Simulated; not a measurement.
**Sc2Br: one candidate of a structure search**

Where does this trial cell of Sc2Br go when cell and atoms are let free?

Program: an electronic-structure code. Level of theory: DFT PBE, scalar-relativistic, plane waves, PAW. These are calculated values, not measurements.

**1. The system as given**

The structure is hexagonal, space group P6mm (No. 183). The conventional cell has a = 5.759 Å, b = 5.759 Å, c = 16.000 Å, α = 90.00°, β = 90.00°, γ = 120.00°. Sc (site symmetry 3m) is surrounded by 3 Sc at 3.32 Å and 3 Br at 3.50 Å. Br (site symmetry 6mm) is surrounded by 6 Sc at 3.50 Å.

Coordinates:

```cif
data_structure
_symmetry_space_group_name_H-M 'P6mm'
_symmetry_Int_Tables_number 183
_cell_length_a 5.7591
_cell_length_b 5.7591
_cell_length_c 16.0000
_cell_angle_alpha 90.000
_cell_angle_beta 90.000
_cell_angle_gamma 120.000
_cell_volume 459.57
loop_
_atom_site_label
_atom_site_type_symbol
_atom_site_symmetry_multiplicity
_atom_site_Wyckoff_symbol
_atom_site_fract_x
_atom_site_fract_y
_atom_site_fract_z
_atom_site_occupancy
Sc1 Sc 2 b 0.33333 0.66667 0.46594 1
Br1 Br 1 a 0.00000 0.00000 0.53406 1
```

The cell is invented: species swapped into a sheet modelled on a layer of FeB2, with Sc on the B sites and Br on the Fe sites. The dimensions are guesses.

Only a and b are periodic; c spans vacuum, so the box's volume, pressure and space group aren't properties of the sheet.

**2. Probe: one point on a coarse mesh**

Input file input.yaml:

```yaml
crystal:
  lattice:
    - [5.75905674, 0.0, 0.0]
    - [-2.87952837, 4.98748944, 0.0]
    - [0.0, 0.0, 16.0]
  atoms:
    - { symbol: Sc, position: [0.33333333, 0.66666667, 0.46593618] }
    - { symbol: Sc, position: [0.66666667, 0.33333333, 0.46593618] }
    - { symbol: Br, position: [0.0, 0.0, 0.53406382] }
  periodic: [true, true, false]
basis:
  ecutwfc: 420
kpoints:
  mp_grid: { grid: [3, 3, 1] }
hamiltonian:
  xc: pbe
scf:
  occupations: { method: gaussian, width: 0.1 }
  lower_state_search: "off"
output:
  forces: true
  stress: true
  eigenvalues: true
```

Started as:

```bash
$ dft run input.yaml --threads 1 --pin off --max-ram 2048MiB --backend cpu --events-out ev --progress --plain --runs-dir out
```

Output (excerpt; [...] marks lines left out):

```text
[...]
SCF converged after 9 iterations
Free energy (F): -7051.999080 eV
[...]
E sigma→0 (E₀):  -7051.967429 eV
Entropy (-TS):   -0.063301 eV (-21.100 meV/atom)
Fermi energy:    -3.503998 eV
[...]
--- Forces (eV/Å), atoms counted from 1 ---
  atom   1  Sc    -0.00000000    -0.00000000     0.15208153
  atom   2  Sc    -0.00000000     0.00000000     0.15208153
  atom   3  Br     0.00000000    -0.00000000    -0.30420852
[...]
--- 2D stress c σ (N/m, compression-positive) ---
       -2.101141      -0.000000      -0.000000
       -0.000000      -2.101141       0.000000
        0.000000       0.000000       0.000000
  P = ½ c Tr σ = -2.1011 N/m
--- Band table (eV) ---
  k-point 0: bands = ["-54.4312", "-54.4092", "-33.3548", "-33.3311", "-32.9106", "-32.9106", "-32.8005", "-32.8005", "-18.9413", "-7.4329", "-7.4329", "-7.2314", "-5.3646", "-3.3791", "-3.3791", "-3.2965", "-3.2368", "-3.2368", "-2.5884"]
[...]
```

It took 4.6 s on 1 thread of Arm Neoverse V2, shared host; peak memory 0.58 GiB.

The probe gives largest force 0.30 eV/Å, gap on this mesh none (metal). A cheap, loose relaxation comes first.

**3. Rough relaxation on the coarse mesh**

Edit input.yaml of step 2 so:

```diff
@@ -23 +23,6 @@
   eigenvalues: true
+relax:
+  adjacent_minimum: "off"
+  f_tol: 0.04
+  max_steps: 70
+  cell: { stress_2d_tol: 0.16 }
```

Started as:

```bash
$ dft run input.yaml --threads 1 --pin off --max-ram 2048MiB --backend cpu --events-out ev --progress --plain --runs-dir out
```

Output:

```text
Warning: crystal.periodic: the lattice vector that does not repeat stood 0.000° off the slab's normal, 16.000 Å along it as the deck builds it. The run solves the slab on a vector along the normal, 25.980 Å long, with every atom where it was (on the deck's vector they left 14.91 Å outside them, and the widest stretch free of ions among them is 1.09 Å). A fractional position that the run reports is one of the run's cell, which starts as this one, and not of the deck's: it goes into a deck with that cell's vectors. The slab on that cell runs as it stands in a deck that lists each atom with its symbol and moment, types crystal.periodic and leaves out crystal.checkpoint, crystal.saddle_side, crystal.structure_sha256, crystal.space_group, crystal.setting, crystal.reduce_to_primitive, crystal.supercell, crystal.defects and each atom's wyckoff. Where those keys changed the vectors of the plane, lay the indices of each lattice_plane and lattice_line anew on these rows. Along the normal they count this vector already. An outside_sphere can name other atoms there (type this run's as sites). In the order of the run's atom list the slab is: crystal.lattice: [[5.75905674, 0.0, 0.0], [-2.87952837, 4.98748944, 0.0], [0.0, -0.0, 25.980084480000002]]; position: [0.33333333, 0.66666667, 0.28694975513797866]; position: [0.66666667, 0.33333333000000004, 0.28694975513797866]; position: [0.0, 0.0, 0.32890659484106494];
Warning: RAYON_NUM_THREADS=1 ignored (pool sized by the plan → 1); use --threads N
crystal.periodic: the lattice vector that does not repeat stood 0.000° off the slab's normal, 16.000 Å along it as the deck builds it. The run solves the slab on a vector along the normal, 25.980 Å long, with every atom where it was (on the deck's vector they left 14.91 Å outside them, and the widest stretch free of ions among them is 1.09 Å). A fractional position that the run reports is one of the run's cell, which starts as this one, and not of the deck's: it goes into a deck with that cell's vectors. The slab on that cell runs as it stands in a deck that lists each atom with its symbol and moment, types crystal.periodic and leaves out crystal.checkpoint, crystal.saddle_side, crystal.structure_sha256, crystal.space_group, crystal.setting, crystal.reduce_to_primitive, crystal.supercell, crystal.defects and each atom's wyckoff. Where those keys changed the vectors of the plane, lay the indices of each lattice_plane and lattice_line anew on these rows. Along the normal they count this vector already. An outside_sphere can name other atoms there (type this run's as sites). In the order of the run's atom list the slab is: crystal.lattice: [[5.75905674, 0.0, 0.0], [-2.87952837, 4.98748944, 0.0], [0.0, -0.0, 25.980084480000002]]; position: [0.33333333, 0.66666667, 0.28694975513797866]; position: [0.66666667, 0.33333333000000004, 0.28694975513797866]; position: [0.0, 0.0, 0.32890659484106494];
Engine: dft, aarch64-unknown-linux-gnu
Pseudopotentials: kind: paw
Pseudopotential: Sc, paw, valence charge 11, recommended cutoff 420 eV (normal), Sc.paw
Pseudopotential: Br, paw, valence charge 7, recommended cutoff 420 eV (normal), Br.paw
Functional definition: PBE
  parameter kappa = 0.804
  parameter beta = 0.06672455060314922
  exchange = pbe_x(kappa = kappa, mu = beta*pi^2/3)
  correlation = pbe_c(beta = beta)
Crystal: 3 atoms, lattice volume = 746.232 Å³
Basis set: ecut = 420 eV, 14715 PW (Γ), exchange–correlation on 80×80×360 points (8 copies of the dense FFT grid, shifted against one another)
Bands: 19, of which v1, the nominal top of the filled ones, is band 15 counted from 1 (14 counted from 0)
Symmetry: 12 space group operations
Space group: P6mm (ITA 183), of the structure as read, at distance tolerance 9.1e-5 Å
k-points: 3 of 9
Non-local potential: Sc, projectors of the file, l = 0: 3, l = 1: 2, l = 2: 3, l = 3: 1
Non-local potential: Br, projectors of the file, l = 0: 2, l = 1: 2, l = 2: 2
PAW form: soft (Blöchl's): semilocal exchange-correlation on the pseudo side does not see the compensation charge
PAW one-centre angular grid: Sc, 590 points (default); XC on 64 Gauss nodes
PAW one-centre angular grid: Br, 110 points (default); XC on 64 Gauss nodes
Initial density: superposition of atomic densities (neutral atoms: chi_scale 0, normalization atom), corrected by the library's trained network
Initial wavefunctions: pseudopotential atomic-orbital guess
Functional: x = pbe(κ = 0.804, μ = 0.2195149727645171), c = pbe(β = 0.06672455060314922)
SCF iter   1: F=—  HF=-7052.005910 eV  |F-HF|=—  |Δ(HF+E_count)|=         —  Δρ=1.94e-3  dr2=1.17e-1  ethr=1.77e-3  ⟨swp⟩=9.7  Hψ=335  notcnv=0
preconditioner: auto → LDOS  [insulator: Δε(μ)=0.118 eV  Ē_g=2.784 eV  σ=0.100 eV  W_gap=0.59  n_scr=54 (ndim 8)  ℏωp=4.5 eV  f_vac=0.769  D(μ)=13.08/eV (n_scr^D=80)  ε∞_Penn≈3.6  β→1.0]
SCF iter   2: F=—  HF=-7051.991610 eV  |F-HF|=—  |Δ(HF+E_count)|=   1.43e-2  Δρ=1.10e-3  dr2=9.67e-3  ethr=4.02e-4  ⟨swp⟩=2.3  Hψ=121  notcnv=0
SCF iter   3: F=—  HF=-7051.998478 eV  |F-HF|=—  |Δ(HF+E_count)|=   6.87e-3  Δρ=5.56e-4  dr2=5.26e-3  ethr=3.34e-5  ⟨swp⟩=2.3  Hψ=113  notcnv=0
SCF iter   4: F=—  HF=-7051.998723 eV  |F-HF|=—  |Δ(HF+E_count)|=   2.45e-4  Δρ=1.93e-4  dr2=8.77e-4  ethr=1.81e-5  ⟨swp⟩=2.3  Hψ=88  notcnv=0
SCF iter   5: F=—  HF=-7051.998937 eV  |F-HF|=—  |Δ(HF+E_count)|=   2.14e-4  Δρ=8.90e-5  dr2=7.30e-5  ethr=3.02e-6  ⟨swp⟩=3.0  Hψ=103  notcnv=0
SCF iter   6: F=—  HF=-7051.999048 eV  |F-HF|=—  |Δ(HF+E_count)|=   1.11e-4  Δρ=3.19e-5  dr2=6.04e-6  ethr=2.52e-7  ⟨swp⟩=2.0  Hψ=73  notcnv=0
SCF iter   7: F=—  HF=-7051.999074 eV  |F-HF|=—  |Δ(HF+E_count)|=   2.55e-5  Δρ=1.20e-5  dr2=8.53e-7  ethr=2.08e-8  ⟨swp⟩=3.0  Hψ=116  notcnv=0
SCF iter   8: F=—  HF=-7051.999079 eV  |F-HF|=—  |Δ(HF+E_count)|=   4.85e-6  Δρ=5.97e-6  dr2=3.43e-7  ethr=2.94e-9  ⟨swp⟩=2.3  Hψ=84  notcnv=0
SCF iter   9: F=-7051.999080 eV  HF=-7051.999079 eV  |F-HF|=3.11e-7  |Δ(HF+E_count)|=   7.01e-7  Δρ=1.87e-6  dr2=1.71e-8  ethr=3.45e-10  ⟨swp⟩=6.7  Hψ=291  notcnv=0
SCF 1 converged in 9 iterations: F = -7051.999080 eV  dr2 = 1.71e-8
relax step   1: F+E_penalty+E_count = -7051.99907957 eV  Δ(F+E_penalty+E_count) = +0.000e0 eV  max|allowed force component| = 3.042e-1 eV/Å  Δτ_max = 0.0000 Å  P = -2.101 N/m  Ω = 746.232 Å³  fix = [c, alpha, beta]  reactions: c -0.000 N/m  (9 SCF iters, dr2 threshold 1.00e-7 eV, accepted)
Crystal: 3 atoms, lattice volume = 710.557 Å³
Basis set: ecut = 420 eV, 13935 PW (Γ), exchange–correlation on 80×80×360 points (8 copies of the dense FFT grid, shifted against one another)
Initial density: handed on by an earlier stage of this run
Initial wavefunctions: those handed on with the density
iter 1 solved again at ethr=2.20e-4 eV; its pass at ethr=3.10e-3 eV (dr2=6.37e-2 eV) is discarded
SCF iter   1: F=—  HF=-7052.203748 eV  |F-HF|=—  |Δ(HF+E_count)|=         —  Δρ=1.86e-3  dr2=6.42e-2  ethr=2.20e-4  ⟨swp⟩=2.3  Hψ=410  notcnv=0
preconditioner: auto → LDOS  [metal: Δε(μ)=0.067 eV  Ē_g=2.866 eV  σ=0.100 eV  W_gap=0.36  n_scr=54 (ndim 8)  ℏωp=4.6 eV  f_vac=0.774  D(μ)=11.81/eV (n_scr^D=68)  β→1.0]
SCF iter   2: F=—  HF=-7052.188327 eV  |F-HF|=—  |Δ(HF+E_count)|=   1.54e-2  Δρ=1.56e-3  dr2=1.97e-2  ethr=2.20e-4  ⟨swp⟩=2.7  Hψ=96  notcnv=0
SCF iter   3: F=—  HF=-7052.188592 eV  |F-HF|=—  |Δ(HF+E_count)|=   2.64e-4  Δρ=5.24e-4  dr2=4.54e-3  ethr=6.80e-5  ⟨swp⟩=2.3  Hψ=107  notcnv=0
SCF iter   4: F=—  HF=-7052.188662 eV  |F-HF|=—  |Δ(HF+E_count)|=   7.02e-5  Δρ=2.54e-4  dr2=9.15e-4  ethr=1.57e-5  ⟨swp⟩=2.3  Hψ=86  notcnv=0
SCF iter   5: F=—  HF=-7052.188723 eV  |F-HF|=—  |Δ(HF+E_count)|=   6.10e-5  Δρ=1.07e-4  dr2=1.60e-4  ethr=3.16e-6  ⟨swp⟩=2.7  Hψ=102  notcnv=0
SCF iter   6: F=—  HF=-7052.188744 eV  |F-HF|=—  |Δ(HF+E_count)|=   2.17e-5  Δρ=4.34e-5  dr2=7.66e-6  ethr=5.52e-7  ⟨swp⟩=2.0  Hψ=86  notcnv=0
SCF iter   7: F=—  HF=-7052.188773 eV  |F-HF|=—  |Δ(HF+E_count)|=   2.89e-5  Δρ=2.04e-5  dr2=2.32e-6  ethr=2.64e-8  ⟨swp⟩=3.7  Hψ=134  notcnv=0
SCF iter   8: F=-7052.188779 eV  HF=-7052.188777 eV  |F-HF|=1.94e-6  |Δ(HF+E_count)|=   3.84e-6  Δρ=6.95e-6  dr2=1.75e-7  ethr=1.03e-9  ⟨swp⟩=6.0  Hψ=325  notcnv=0
SCF 2 converged in 8 iterations: F = -7052.188779 eV  dr2 = 1.75e-7
relax step   2: F+E_penalty+E_count = -7052.18877913 eV  Δ(F+E_penalty+E_count) = -1.897e-1 eV  max|allowed force component| = 2.233e-1 eV/Å  Δτ_max = 0.0674 Å  P = -1.665 N/m  Ω = 710.557 Å³  energy of the carried Pulay correction = +5.170e-4 eV  fix = [c, alpha, beta]  reactions: c -0.000 N/m  (8 SCF iters, dr2 threshold 3.00e-7 eV, accepted)
Crystal: 3 atoms, lattice volume = 641.277 Å³
Basis set: ecut = 420 eV, 12489 PW (Γ), exchange–correlation on 80×80×360 points (8 copies of the dense FFT grid, shifted against one another)
iter 1 solved again at ethr=1.09e-3 eV; its pass at ethr=3.10e-3 eV (dr2=3.15e-1 eV) is discarded
SCF iter   1: F=—  HF=-7052.469306 eV  |F-HF|=—  |Δ(HF+E_count)|=         —  Δρ=4.50e-3  dr2=3.13e-1  ethr=1.09e-3  ⟨swp⟩=1.7  Hψ=465  notcnv=0
preconditioner: auto → LDOS  [metal: Δε(μ)=0.067 eV  Ē_g=3.019 eV  σ=0.100 eV  W_gap=0.34  n_scr=54 (ndim 8)  ℏωp=4.9 eV  f_vac=0.775  D(μ)=10.15/eV (n_scr^D=66)  β→1.0]
SCF iter   2: F=—  HF=-7052.401131 eV  |F-HF|=—  |Δ(HF+E_count)|=   6.82e-2  Δρ=3.55e-3  dr2=1.22e-1  ethr=1.08e-3  ⟨swp⟩=3.3  Hψ=121  notcnv=0
SCF iter   3: F=—  HF=-7052.395909 eV  |F-HF|=—  |Δ(HF+E_count)|=   5.22e-3  Δρ=1.33e-3  dr2=2.55e-2  ethr=4.20e-4  ⟨swp⟩=2.0  Hψ=114  notcnv=0
SCF iter   4: F=—  HF=-7052.395015 eV  |F-HF|=—  |Δ(HF+E_count)|=   8.94e-4  Δρ=6.02e-4  dr2=5.99e-3  ethr=8.80e-5  ⟨swp⟩=2.3  Hψ=75  notcnv=0
SCF iter   5: F=—  HF=-7052.394803 eV  |F-HF|=—  |Δ(HF+E_count)|=   2.12e-4  Δρ=2.58e-4  dr2=6.85e-4  ethr=2.06e-5  ⟨swp⟩=3.0  Hψ=88  notcnv=0
SCF iter   6: F=—  HF=-7052.394838 eV  |F-HF|=—  |Δ(HF+E_count)|=   3.56e-5  Δρ=8.90e-5  dr2=3.89e-5  ethr=2.36e-6  ⟨swp⟩=4.0  Hψ=123  notcnv=0
SCF iter   7: F=—  HF=-7052.395027 eV  |F-HF|=—  |Δ(HF+E_count)|=   1.88e-4  Δρ=3.23e-5  dr2=5.39e-6  ethr=1.34e-7  ⟨swp⟩=2.7  Hψ=96  notcnv=0
SCF iter   8: F=—  HF=-7052.395038 eV  |F-HF|=—  |Δ(HF+E_count)|=   1.10e-5  Δρ=1.07e-5  dr2=5.13e-7  ethr=1.86e-8  ⟨swp⟩=3.7  Hψ=128  notcnv=0
SCF iter   9: F=-7052.395041 eV  HF=-7052.395040 eV  |F-HF|=8.82e-7  |Δ(HF+E_count)|=   2.63e-6  Δρ=3.95e-6  dr2=5.22e-8  ethr=1.03e-9  ⟨swp⟩=9.3  Hψ=293  notcnv=0
SCF 3 converged in 9 iterations: F = -7052.395041 eV  dr2 = 5.22e-8
relax step   3: F+E_penalty+E_count = -7052.39504112 eV  Δ(F+E_penalty+E_count) = -2.063e-1 eV  max|allowed force component| = 8.867e-2 eV/Å  Δτ_max = 0.1469 Å  P = -0.288 N/m  Ω = 641.277 Å³  energy of the carried Pulay correction = +1.656e-3 eV  fix = [c, alpha, beta]  reactions: c -0.000 N/m  (9 SCF iters, dr2 threshold 3.00e-7 eV, accepted)
[... 13 lines left out ...]
relax step   4: F+E_penalty+E_count = -7052.40754156 eV  Δ(F+E_penalty+E_count) = -1.250e-2 eV  max|allowed force component| = 7.276e-2 eV/Å  Δτ_max = 0.0746 Å  P = +0.125 N/m  Ω = 626.835 Å³  energy of the carried Pulay correction = +1.920e-3 eV  fix = [c, alpha, beta]  reactions: c +0.000 N/m  (8 SCF iters, dr2 threshold 3.00e-7 eV, accepted)
[... 12 lines left out ...]
relax step   5: F+E_penalty+E_count = -7052.41316076 eV  Δ(F+E_penalty+E_count) = -5.619e-3 eV  max|allowed force component| = 2.456e-2 eV/Å  Δτ_max = 0.1394 Å  P = +0.265 N/m  Ω = 626.338 Å³  energy of the carried Pulay correction = +1.929e-3 eV  fix = [c, alpha, beta]  reactions: c +0.000 N/m  (8 SCF iters, dr2 threshold 3.00e-7 eV, accepted)
[... 12 lines left out ...]
relax step   6: F+E_penalty+E_count = -7052.41611782 eV  Δ(F+E_penalty+E_count) = -2.957e-3 eV  max|allowed force component| = 1.565e-3 eV/Å  Δτ_max = 0.0207 Å  P = +0.049 N/m  Ω = 633.635 Å³  energy of the carried Pulay correction = +1.794e-3 eV  fix = [c, alpha, beta]  reactions: c +0.000 N/m  (7 SCF iters, dr2 threshold 1.42e-7 eV, accepted)
Basis set: ecut = 420 eV, 12309 PW (Γ), exchange–correlation on 72×72×360 points (8 copies of the dense FFT grid, shifted against one another)
Initial wavefunctions: pseudopotential atomic-orbital guess (no wavefunctions were taken with the density)
iter 1 solved again at ethr=9.02e-6 eV; its pass at ethr=3.10e-3 eV (dr2=2.61e-3 eV) is discarded
SCF iter   1: F=—  HF=-7052.414575 eV  |F-HF|=—  |Δ(HF+E_count)|=         —  Δρ=5.85e-5  dr2=2.90e-6  ethr=9.02e-6  ⟨swp⟩=3.7  Hψ=533  notcnv=0
eigensolver tolerance schedule: the retry pair's looser diagonalisation over-reported the residual by 899.21 of it (diagonalisation noise at an unbounded share of the residual, at the tolerance the schedule requests for it); recorded, not acted on — ethr = c·dr2/N_el stays at c = 1.0e-1
preconditioner: auto → LDOS  [insulator: Δε(μ)=0.196 eV  Ē_g=3.327 eV  σ=0.100 eV  W_gap=0.59  n_scr=54 (ndim 8)  ℏωp=4.9 eV  f_vac=0.779  D(μ)=8.41/eV (n_scr^D=54)  ε∞_Penn≈3.2  β→1.0]
SCF iter   2: F=—  HF=-7052.414630 eV  |F-HF|=—  |Δ(HF+E_count)|=   5.52e-5  Δρ=1.45e-5  dr2=1.49e-6  ethr=1.00e-8  ⟨swp⟩=4.7  Hψ=168  notcnv=0
SCF iter   3: F=—  HF=-7052.414630 eV  |F-HF|=—  |Δ(HF+E_count)|=   3.53e-7  Δρ=3.93e-6  dr2=1.53e-7  ethr=5.14e-9  ⟨swp⟩=3.3  Hψ=128  notcnv=0
SCF iter   4: F=—  HF=-7052.414630 eV  |F-HF|=—  |Δ(HF+E_count)|=   2.71e-7  Δρ=2.04e-6  dr2=7.99e-8  ethr=5.29e-10  ⟨swp⟩=2.3  Hψ=80  notcnv=0
SCF iter   5: F=—  HF=-7052.414630 eV  |F-HF|=—  |Δ(HF+E_count)|=   3.64e-8  Δρ=1.17e-6  dr2=1.71e-8  ethr=2.75e-10  ⟨swp⟩=2.0  Hψ=80  notcnv=0
SCF iter   6: F=—  HF=-7052.414630 eV  |F-HF|=—  |Δ(HF+E_count)|=   1.21e-8  Δρ=5.64e-7  dr2=5.47e-9  ethr=5.88e-11  ⟨swp⟩=2.7  Hψ=94  notcnv=0
SCF iter   7: F=—  HF=-7052.414630 eV  |F-HF|=—  |Δ(HF+E_count)|=   1.02e-8  Δρ=1.93e-7  dr2=3.66e-10  ethr=1.89e-11  ⟨swp⟩=3.3  Hψ=109  notcnv=0
SCF iter   8: F=-7052.414630 eV  HF=-7052.414630 eV  |F-HF|=1.12e-9  |Δ(HF+E_count)|=   1.68e-9  Δρ=5.69e-8  dr2=1.90e-11  ethr=1.00e-12  ⟨swp⟩=9.3  Hψ=282  notcnv=0
SCF 7 converged in 8 iterations: F = -7052.414630 eV  dr2 = 1.90e-11
relax step   7: F+E_penalty+E_count = -7052.41463039 eV  Δ(F+E_penalty+E_count) = +1.487e-3 eV  max|allowed force component| = 1.602e-3 eV/Å  Δτ_max = 0.0000 Å  P = +0.045 N/m  Ω = 633.635 Å³  fix = [c, alpha, beta]  reactions: c +0.000 N/m  stress off target by 4.54e-2 N/m on what of the cell is left free  SCF on the basis re-selected at this cell (its energy is not comparable with the rows above)  (8 SCF iters)
basis re-selected at this cell: Δ(F+E_penalty+E_count) = +1.487e-3 eV, ΔP = -0.004 N/m vs the last step (what re-selecting the basis moved, of the pressure what is left beyond the Pulay correction that the steps carried, after the strain that the cell walked since its last selection, with what the two solves' SCF thresholds leave and, on support functions, any second-order correction that the steps lacked; it is no measure of the basis error at this ecutwfc). The dense FFT grid was sized anew with the basis: this SCF ran on 36×36×180 points, the steps before it on 40×40×180, so part of this shift can come from that change (see relax.cell in the input reference). This SCF's stress stands 4.54e-2 N/m from its target on what of the cell is left free (relax.cell.stress_2d_tol is 1.60e-1 N/m) and its largest allowed force component is 1.60e-3 eV/Å (relax.f_tol is 4.00e-2 eV/Å): within both
SCF converged after 8 iterations
Free energy (F): -7052.414630 eV
Harris-Foulkes:  -7052.414630 eV  (|F-HF|=1.12e-9)
Internal energy: -7052.372582 eV  (E = F + TS)
E sigma→0 (E₀):  -7052.393606 eV
Entropy (-TS):   -0.042049 eV (-14.016 meV/atom)
Fermi energy:    -3.362005 eV
--- Per-component energies (eV) ---
  E_band       = -713.221235
  E_kinetic    = 650.311877
  E_local      = -20186.782194  (includes V_loc(G=0)·N_el)
  E_nonlocal   = 241.656064
  E_hartree    = 9591.764048
  E_xc         = -468.661340
  E_vxc        = -355.994924  (∫ρ·V_xc dr)
  E_paw        = -4159.175173  (= ΣΔE_a)
  E_vpaw       = -245.940202  (= ΣTr[D̂ρ^β])
  E_aug_tail   = 0.000021  (compensation charges beyond the density's cutoff)
  E_ewald      = 7278.514114
  E_smearing   = -0.042049  (= −TS)
  E_closure    = -0.000000  (closes the sum)
  Σ components = -7052.414630   (vs F -7052.414630, Δ=0.00e0)
--- Forces (eV/Å), atoms counted from 1 ---
  atom   1  Sc     0.00000000    -0.00000000     0.00080132
  atom   2  Sc     0.00000000     0.00000000     0.00080132
  atom   3  Br    -0.00000000     0.00000000    -0.00160105
  max |Σ_I F_I| component: 1.59e-6 eV/Å
--- 2D stress c σ (N/m, compression-positive) ---
        0.045435       0.000000       0.000000
        0.000000       0.045435       0.000000
        0.000000       0.000000       0.000000
  P = ½ c Tr σ = 0.0454 N/m
--- Band table (eV) ---
  k-point 0: bands = ["-53.7537", "-53.6917", "-32.6974", "-32.6382", "-32.3346", "-32.3346", "-32.0886", "-32.0886", "-19.9639", "-8.6403", "-8.6403", "-7.9842", "-5.2996", "-3.1839", "-3.1426", "-3.1426", "-2.8944", "-2.8944", "-2.2448"]
  k-point 1: bands = ["-53.7406", "-53.7048", "-32.6848", "-32.6507", "-32.3515", "-32.2958", "-32.1309", "-32.0714", "-19.9299", "-9.0536", "-8.5681", "-7.8957", "-4.0686", "-3.6909", "-3.3796", "-3.1745", "-3.0952", "-2.6731", "-2.5803"]
  k-point 2: bands = ["-53.7227", "-53.7227", "-32.6677", "-32.6677", "-32.3700", "-32.2128", "-32.2128", "-32.0555", "-19.9145", "-8.8563", "-8.8563", "-7.8681", "-3.8277", "-3.8277", "-3.4701", "-3.1555", "-3.0041", "-3.0041", "-2.6643"]
--- Relaxed structure (6 steps of the walk, 6 accepted, 1 SCFs on fresh bases) ---
  F+E_penalty+E_count = -7052.41463039 eV   max|allowed force component| = 1.602e-3 eV/Å   (the final SCF, on the basis selected at the relaxed cell)
  cell:  # Å, volume = 633.6349 Å³
    - [5.306814907428946, 0.0, 0.0]
    - [-2.653407453714473, 4.595836523015431, 0.0]
    - [0.0, 0.0, 25.980084480000002]
  atoms:
    - { symbol: Sc, position: [0.3333333333333333, 0.6666666666666666, 0.2947931459962693] }
    - { symbol: Sc, position: [0.6666666666666667, 0.33333333333333337, 0.2947931459962693] }
    - { symbol: Br, position: [4.244372366879896e-34, -4.2905798327149953e-35, 0.3132198131244836] }
```

Run time: 34 s. Hardware: 1 thread of Arm Neoverse V2, shared host; peak memory 0.62 GiB.

The steps of the relaxation:

```tsv
step	energy from step 1 (eV/cell)	largest force component (eV/Å)	area (Å²)
1	0.0000	0.3042	28.723
2	-0.1897	0.2233	27.350
3	-0.3960	0.0887	24.683
4	-0.4085	0.0728	24.128
5	-0.4141	0.0246	24.108
6	-0.4170	0.0016	24.389
7	-0.4156	0.0016	24.389
```

Step 1 is the start. The plane-wave basis is chosen anew at step 7, where the geometry repeats and the energy can jump. The program itself set the box along c to 26.0 Å, to cut off the images.

```tsv
	before	after
a (Å)	5.759	5.307
b (Å)	5.759	5.307
γ (°)	120.0	120.0
area (Å²/atom)	9.57	8.13
thickness between outermost nuclei (Å)	1.09	0.48
shortest distance (Å)	3.325	3.064
layer group	p6mm (No. 77)	p6mm (No. 77)
```

(Part 1 of 4 ends here.)
